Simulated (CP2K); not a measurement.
# GFN2-xTB run of CH4AlO2 (SMILES C[O][Al][OH])

Aim: the energy change on altering one bond length of CH4AlO2 at GFN2-xTB, from 2 runs. 

Program for the calculation: CP2K 2026.2.

6 further runs of the same task are left out: 5 that didn't finish, 1 set aside as unsound or not needed.

**1. Starting point**

CH4AlO2: 8 atoms, total charge 0, spin state doublet. SMILES: `C[O][Al][OH]`. Geometry: relaxed at PBE0-D4/def2-TZVP. This is one conformer, not always the lowest.

Bond lengths: C1–O2 1.394 Å, O2–Al3 1.683 Å, Al3–O4 1.701 Å, C1–H5 1.097 Å, C1–H6 1.095 Å, C1–H7 1.095 Å, O4–H8 0.956 Å. Angles: C1–O2–Al3 139.7°, O2–Al3–O4 116.5°, O2–C1–H5 112.7°, O2–C1–H6 110.1°, O2–C1–H7 110.0°, Al3–O4–H8 121.5°, H5–C1–H6 108.0°, H5–C1–H7 108.0°, H6–C1–H7 107.9°.

**2. The energy at GFN2-xTB**

molecule.xyz

```xyz
8

C      0.292700     1.365900    -0.669900
O     -0.035800     0.282500     0.144300
Al    -0.062600    -1.399600     0.093000
O     -0.601900    -2.191900     1.497900
H      0.661200     1.058300    -1.655900
H     -0.585400     2.002400    -0.820800
H      1.070000     1.971500    -0.192500
H     -0.646300    -3.146000     1.548200
```

run.inp

```
&GLOBAL
  PROJECT run
  RUN_TYPE ENERGY
  PRINT_LEVEL MEDIUM
&END GLOBAL

&FORCE_EVAL
  METHOD QUICKSTEP
  &DFT
    MULTIPLICITY 2
    SPIN_POLARIZED T
    &QS
      METHOD XTB
      EPS_DEFAULT 1.0E-10
      &XTB
        GFN_TYPE TBLITE
        &TBLITE
          METHOD GFN2
        &END TBLITE
        CHECK_ATOMIC_CHARGES F
      &END XTB
    &END QS
    &POISSON
      PERIODIC NONE
      POISSON_SOLVER ANALYTIC
    &END POISSON
    &SCF
      SCF_GUESS ATOMIC
      EPS_SCF 1.0E-07
      MAX_SCF 150
      ADDED_MOS 4
      &DIAGONALIZATION
        ALGORITHM STANDARD
      &END DIAGONALIZATION
      &MIXING
        METHOD DIRECT_P_MIXING
        ALPHA 0.4
      &END MIXING
      &SMEAR ON
        METHOD FERMI_DIRAC
        ELECTRONIC_TEMPERATURE [K] 300
        FIXED_MAGNETIC_MOMENT 1.0
      &END SMEAR
    &END SCF
    &PRINT
      &MOMENTS
        PERIODIC F
        REFERENCE COM
        MAX_MOMENT 1
      &END MOMENTS
      &MO ON
        ENERGIES T
        OCCUPATION_NUMBERS T
        NDIGITS 6
        &EACH
          QS_SCF 0
        &END EACH
        ADD_LAST NUMERIC
      &END MO
      &HIRSHFELD OFF
      &END HIRSHFELD
    &END PRINT
  &END DFT
  &SUBSYS
    &CELL
      ABC 13.7 17.1 15.2
      PERIODIC NONE
    &END CELL
    &TOPOLOGY
      COORD_FILE_NAME molecule.xyz
      COORD_FILE_FORMAT XYZ
      &CENTER_COORDINATES
      &END CENTER_COORDINATES
    &END TOPOLOGY
  &END SUBSYS
&END FORCE_EVAL
```

Command:

```
$ OMP_NUM_THREADS=1 cp2k.psmp run.inp > run.out
```

Standard output, cut to the lines that bear on the results:

```text
CP2K| version string:                                       CP2K version 2026.2
[...]
 GLOBAL| Method name                                                        CP2K
[...]
 GLOBAL| Run type                                                         ENERGY
[...]
                             - Atoms:                                          8
[...]
                             - Spherical basis functions:                     25
[...]
 Number of electrons:                                                         12
[...]
  *** SCF run converged in    17 steps ***
[...]
  Fermi energy:                                                -0.28166590911366
[...]
 TB_DIPOLE| Moment [Debye]          0.69668494      -1.21204915      -1.98137946
 TB_DIPOLE| Derivative [a.u.]       0.00000000       0.00000000       0.00000000
[...]
 ENERGY| Total FORCE_EVAL ( QS ) energy [hartree]            -13.437237251776335
[...]
```

Run time: 0.32 s. Hardware: 1 thread of Arm Neoverse V1, shared host; peak memory 0.14 GiB.

**3. The distorted shape, same level**

molecule.xyz

```xyz
8

C      0.686908     2.666005    -1.646959
O     -0.035800     0.282500     0.144300
Al    -0.062600    -1.399600     0.093000
O     -0.601900    -2.191900     1.497900
H      1.055408     2.358405    -2.632959
H     -0.191192     3.302505    -1.797859
H      1.464208     3.271605    -1.169559
H     -0.646300    -3.146000     1.548200
```

run.inp

```
&GLOBAL
  PROJECT run
  RUN_TYPE ENERGY
  PRINT_LEVEL MEDIUM
&END

&FORCE_EVAL
  METHOD Quickstep
  &DFT
    MULTIPLICITY 2
    LSD T
    &QS
      METHOD XTB
      EPS_DEFAULT 1.0E-10
      &XTB
        GFN_TYPE TBLITE
        &TBLITE
          METHOD GFN2
        &END
        CHECK_ATOMIC_CHARGES F
      &END
    &END
    &POISSON
      PERIODIC NONE
      POISSON_SOLVER ANALYTIC
    &END
    &SCF
      SCF_GUESS ATOMIC
      EPS_SCF 1.0E-07
      MAX_SCF 150
      ADDED_MOS 4
      &DIAGONALIZATION
        ALGORITHM STANDARD
      &END
      &MIXING
        METHOD DIRECT_P_MIXING
        ALPHA 0.4
      &END
      &SMEAR ON
        METHOD FERMI_DIRAC
        ELECTRONIC_TEMPERATURE [K] 300
        FIXED_MAGNETIC_MOMENT 1.0
      &END
    &END
    &PRINT
      &MOMENTS
        PERIODIC F
        REFERENCE COM
        MAX_MOMENT 1
      &END
      &MO ON
        ENERGIES T
        OCCUPATION_NUMBERS T
        NDIGITS 6
        &EACH
          QS_SCF 0
        &END
        ADD_LAST NUMERIC
      &END
      &HIRSHFELD OFF
      &END
    &END
  &END
  &SUBSYS
    &CELL
      ABC 14.1 18.4 16.2
      PERIODIC NONE
    &END
    &TOPOLOGY
      COORD_FILE_NAME molecule.xyz
      COORD_FILE_FORMAT XYZ
      &CENTER_COORDINATES
      &END
    &END
  &END
&END
```

Command:

```
$ OMP_NUM_THREADS=1 cp2k.psmp run.inp > run.out
```

Standard output, cut to the lines that bear on the results:

```text
CP2K| version string:                                       CP2K version 2026.2
[...]
 GLOBAL| Method name                                                        CP2K
[...]
 GLOBAL| Run type                                                         ENERGY
[...]
                             - Atoms:                                          8
[...]
                             - Spherical basis functions:                     25
[...]
 Number of electrons:                                                         12
[...]
  *** SCF run converged in   118 steps ***
[...]
  Fermi energy:                                                -0.37795571819001
[...]
 TB_DIPOLE| Moment [Debye]          0.47510252      -3.11581984      -1.52088118
 TB_DIPOLE| Derivative [a.u.]       0.00000000       0.00000000       0.00000000
[...]
 ENERGY| Total FORCE_EVAL ( QS ) energy [hartree]            -13.291505660893407
[...]
```

Wall time 0.69 s (1 thread of Arm Neoverse V1, shared host); peak memory 0.14 GiB.

**4. Outcome**

At GFN2-xTB:

| quantity | value |
| --- | --- |
| first shape: total energy | -13.43724 Eh |
| first shape: dipole moment (from atomic charges alone) | 2.42 D |
| first shape: HOMO energy (highest over α and β) | -9.06 eV |
| first shape: LUMO energy (lowest over α and β) | -8.51 eV |
| first shape: dispersion energy | -8.22 kJ/mol |
| distorted shape: total energy | -13.29151 Eh |
| distorted shape: dipole moment (from atomic charges alone) | 3.50 D |
| distorted shape: HOMO energy (highest over α and β) | -10.10 eV |
| distorted shape: LUMO energy (lowest over α and β) | -9.84 eV |
| distorted shape: dispersion energy | -6.73 kJ/mol |
| energy change with the C1–O2 bond stretched from 1.394 to 3.068 Å | 3.966 eV |

In words: With the C1–O2 bond stretched from 1.394 to 3.068 Å the energy rises by 3.97 eV (91 kcal/mol). The first shape isn't relaxed at this level, so the change isn't measured from a minimum. The dipole (first shape) comes from point charges on the atoms alone, without atomic dipoles, so it is partial. The dipole (distorted shape) comes from point charges on the atoms alone, without atomic dipoles, so it is partial.
